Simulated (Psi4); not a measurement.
# One shape, several levels: C2H3AlF2 (SMILES C=[CH][Al]([F])[F])

Wanted: a comparison of 5 runs (M06-2X/def2-SVP, M06-L/def2-SVP, PBE/def2-SVP, PBE0/def2-SVP, SVWN5/def2-SVP) of C2H3AlF2. 

The results are computed with Psi4 1.11.

2 further runs of the same task are left out: 2 set aside as unsound or not needed. Runs told in other sessions of the task aren't counted.

## Step 1: The molecule

The species is C2H3AlF2 (8 atoms), meant as a singlet with charge 0. As SMILES, `C=[CH][Al]([F])[F]`. The C1–H6 distance was set to 1.631 Å, away from the relaxed value. At this shape a bond of the SMILES string is far longer than usual.

Bond lengths: C1–C2 1.335 Å, C2–Al3 1.916 Å, Al3–F4 1.642 Å, Al3–F5 1.643 Å, C1–H7 1.088 Å, C2–H8 1.089 Å. Angles: C1–C2–Al3 120.5°, C2–Al3–F4 122.8°, C2–Al3–F5 119.7°, F4–Al3–F5 117.5°, C1–C2–H8 117.7°, Al3–C2–H8 121.8°, C2–C1–H7 122.3°. A long bond or contact: C1–H6 1.631 Å.

## Step 2: Energy and forces at M06-2X/def2-SVP (run 1)

job.in

```
memory 2200 mb

molecule molecule1 {
  C
  C 1 1.334804
  Al 2 1.916009 1 120.53667
  F 3 1.641763 2 122.79475 1 179.96774
  F 3 1.643162 4 117.51078 2 -179.99822
  H 1 1.6306 2 122.06927 3 0.01279
  H 1 1.088006 2 122.3469 3 179.99847
  H 2 1.088532 1 117.65169 7 -0.00715
  symmetry c1
  no_reorient
  no_com
}

set reference rks
set puream true
set e_convergence 1e-09
set d_convergence 1e-08
set scf_type pk
set dft_radial_points 99
set dft_spherical_points 590

energy_value, wavefunction = gradient('m06-2x/def2-SVP', return_wfn=True)
oeprop(wavefunction, 'DIPOLE', 'MULLIKEN_CHARGES', 'LOWDIN_CHARGES')
print_variables()
```

On the command line:

```console
$ psi4 -n 1 job.in job.out
```

job.out:

```text
[...]
  Running in c1 symmetry.
[...]
  Nuclear repulsion =  200.738372880841439
[...]
  Multiplicity = 1
[...]
  Nalpha       = 23
  Nbeta        = 23
[...]
    Number of basis functions: 89
[...]
   @RKS iter   1:  -519.50163706784883   -9.45445e-01   8.49952e-03 ADIIS/DIIS
[...]
   @RKS iter  12:  -519.77142931308617   -3.18323e-12   3.85334e-09 DIIS
[...]
  @RKS Final Energy:  -519.77142931308617
   => Energetics <=
    Nuclear Repulsion Energy =            200.7383728808414389
    One-Electron Energy =               -1119.9695900287010772
    Two-Electron Energy =                 424.0531780411502041
    DFT Exchange-Correlation Energy =     -24.5933902063767782
    Empirical Dispersion Energy =           0.0000000000000000
    VV10 Nonlocal Energy =                  0.0000000000000000
    Total Energy =                       -519.7714293130861734
[...]
  -Total Gradient:
     Atom            X                  Y                   Z
    ------   -----------------  -----------------  -----------------
       1        0.000030890335     0.072869476675     0.034813296268
       2       -0.000004628376     0.013723430754     0.004936500290
       3        0.000004185041    -0.004415921663     0.005195335177
       4       -0.000002474872     0.000976922194    -0.004871534536
       5       -0.000000539240     0.004143011904     0.001253209745
       6       -0.000021667418    -0.082130500827    -0.051166214986
       7       -0.000003799850     0.001545832120     0.010278811373
       8       -0.000002531223    -0.006492248433    -0.000491452182
[...]
```

It took 34 s on 1 thread of Intel Xeon Platinum 8488C (Sapphire Rapids), shared host; peak memory 1.4 GiB.

## Step 3: The energy at M06-L/def2-SVP (run 2)

c2h3alf2.inp

```
memory 2200 MB

molecule geom {
  0 1
  C      0.177309    -0.467385     1.386498
  C     -0.496191    -1.038085     0.385298
  Al    -0.548591    -0.217285    -1.345202
  F     -1.358491    -0.870585    -2.615102
  F      0.241609     1.201115    -1.597602
  H      0.981300     0.938700     1.198400
  H      0.226609    -0.907485     2.380298
  H     -1.007391    -1.976885     0.590798
  symmetry c1
  no_reorient
  no_com
}

set globals {
  basis                def2-SVP
  puream               true
  e_convergence        1e-09
  d_convergence        1e-08
  scf_type             pk
  dft_radial_points    99
  dft_spherical_points 590
}

energy_value, wavefunction = energy('m06-l', return_wfn=True)
oeprop(wavefunction, 'LOWDIN_CHARGES', 'DIPOLE', 'MULLIKEN_CHARGES')
```

On the command line:

```console
$ psi4 -i c2h3alf2.inp -o c2h3alf2.out -n 1
```

c2h3alf2.out:

```text
[...]
  Running in c1 symmetry.
[...]
  Nuclear repulsion =  200.738402300069311
[...]
  Multiplicity = 1
[...]
  Nalpha       = 23
  Nbeta        = 23
[...]
    Number of basis functions: 89
[...]
   @RKS iter   1:  -519.42066820872992   -5.39292e-01   1.04550e-02 ADIIS/DIIS
[...]
   @RKS iter  13:  -519.85268424816559   -6.59384e-12   2.80547e-09 DIIS
[...]
  @RKS Final Energy:  -519.85268424816559
   => Energetics <=
    Nuclear Repulsion Energy =            200.7384023000693105
    One-Electron Energy =               -1120.0527618641235676
    Two-Electron Energy =                 450.9744304432413742
    DFT Exchange-Correlation Energy =     -51.5127551273526834
    Empirical Dispersion Energy =           0.0000000000000000
    VV10 Nonlocal Energy =                  0.0000000000000000
    Total Energy =                       -519.8526842481655876
[...]
 Multipole Moments:
 ------------------------------------------------------------------------------------
     Multipole            Electronic (a.u.)      Nuclear  (a.u.)        Total (a.u.)
 ------------------------------------------------------------------------------------
 L = 1.  Multiply by 2.5417464519 to convert [e a0] to [Debye]
 Dipole X            :         35.6855667          -35.7090113           -0.0234446
 Dipole Y            :         20.0198397          -20.4627576           -0.4429179
 Dipole Z            :         77.4991050          -76.7260743            0.7730307
 Magnitude           :                                                    0.8912364
[...]
```

It took 31 s on 1 thread of Intel Xeon Platinum 8488C (Sapphire Rapids), shared host; peak memory 1.4 GiB.

Runs 3 to 4 aren't shown in full; the table further down has their settings and results.

## Step 4: Energy and gradient at SVWN5/def2-SVP (run 5)

c2h3alf2.in

```
memory 2200 mb

molecule m {
  0 1
  C      0.177309    -0.467385     1.386498
  C     -0.496191    -1.038085     0.385298
  Al    -0.548591    -0.217285    -1.345202
  F     -1.358491    -0.870585    -2.615102
  F      0.241609     1.201115    -1.597602
  H      0.981300     0.938700     1.198400
  H      0.226609    -0.907485     2.380298
  H     -1.007391    -1.976885     0.590798
  units angstrom
  symmetry c1
}

set {
  basis                def2-SVP
  puream               true
  e_convergence        1e-09
  d_convergence        1e-08
  scf_type             pk
  dft_radial_points    99
  dft_spherical_points 590
}

E, wfn = gradient("scf", dft_functional={"name": "SVWN5", "x_functionals": {"LDA_X": {}}, "c_functionals": {"LDA_C_VWN": {}}}, return_wfn=True)
print_variables()
```

On the command line:

```console
$ psi4 c2h3alf2.in c2h3alf2.out -n 1
```

c2h3alf2.out:

```text
[...]
  Running in c1 symmetry.
[...]
  Nuclear repulsion =  200.738402300069311
[...]
  Multiplicity = 1
[...]
  Nalpha       = 23
  Nbeta        = 23
[...]
    Number of basis functions: 89
[...]
   @RKS iter   1:  -516.31743537630939   -2.88643e-01   1.12601e-02 ADIIS/DIIS
[...]
   @RKS iter  13:  -516.84942366852067   -1.39835e-11   4.75407e-09 DIIS
[...]
  @RKS Final Energy:  -516.84942366852067
   => Energetics <=
    Nuclear Repulsion Energy =            200.7384023000693105
    One-Electron Energy =               -1119.7352883488676980
    Two-Electron Energy =                 450.5194494784574317
    DFT Exchange-Correlation Energy =     -48.3719870981797087
    Empirical Dispersion Energy =           0.0000000000000000
    VV10 Nonlocal Energy =                  0.0000000000000000
    Total Energy =                       -516.8494236685206715
[...]
  -Total Gradient:
     Atom            X                  Y                   Z
    ------   -----------------  -----------------  -----------------
       1       -0.034406277090    -0.067993521974     0.022933820850
       2       -0.008497212143    -0.017979631238     0.007970722844
       3       -0.001187871359     0.002614097567    -0.008696253103
       4        0.003088854621     0.002383156292     0.005050913025
       5       -0.002705335518    -0.005017621147     0.001180805900
       6        0.043229006301     0.075668650285    -0.010228802603
       7       -0.005665244582    -0.001698877792    -0.014334522011
       8        0.006171653195     0.012071011856    -0.003881310375
[...]
```

It took 13 s on 1 thread of Intel Xeon Platinum 8488C (Sapphire Rapids), shared host; peak memory 0.56 GiB.

## Step 5: Overview of the runs

```tsv
run	level	task	energy (Eh)	dipole moment (D)	HOMO energy (eV)	LUMO energy (eV)	wall time
1	M06-2X/def2-SVP	gradient	-519.771429	2.39	-9.69	-0.48	34 s
2	M06-L/def2-SVP	energy	-519.852684	2.27	-7.54	-1.88	31 s
3	PBE/def2-SVP	energy	-519.460971	2.23	-7.27	-2.13	18 s
4	PBE0/def2-SVP	gradient	-519.489370	2.35	-8.58	-1.24	23 s
5	SVWN5/def2-SVP	gradient	-516.849424	2.29	-7.32	-2.34	13 s
```

## Step 6: Results

| quantity | value |
| --- | --- |
| run 5: total energy | -516.84942 Eh |
| run 5: dipole moment | 2.29 D |
| run 5: HOMO energy | -7.32 eV |
| run 5: LUMO energy | -2.34 eV |
| run 5: HOMO–LUMO gap | 4.98 eV |
| run 5: largest force on an atom | 4.512 eV/Å |

**Reading.** The dipole moment (its size) runs from 2.23 D (PBE/def2-SVP) to 2.39 D (M06-2X/def2-SVP). The HOMO–LUMO gap runs from 4.98 eV (SVWN5/def2-SVP) to 9.21 eV (M06-2X/def2-SVP). Totals of different functionals can't be ranked against each other. In all runs a closed-shell determinant meets a far-stretched bond; if it breaks into open shells, such a determinant describes it badly, and no broken-symmetry solution was shown. All runs together took 2 min, the longest 34 s.
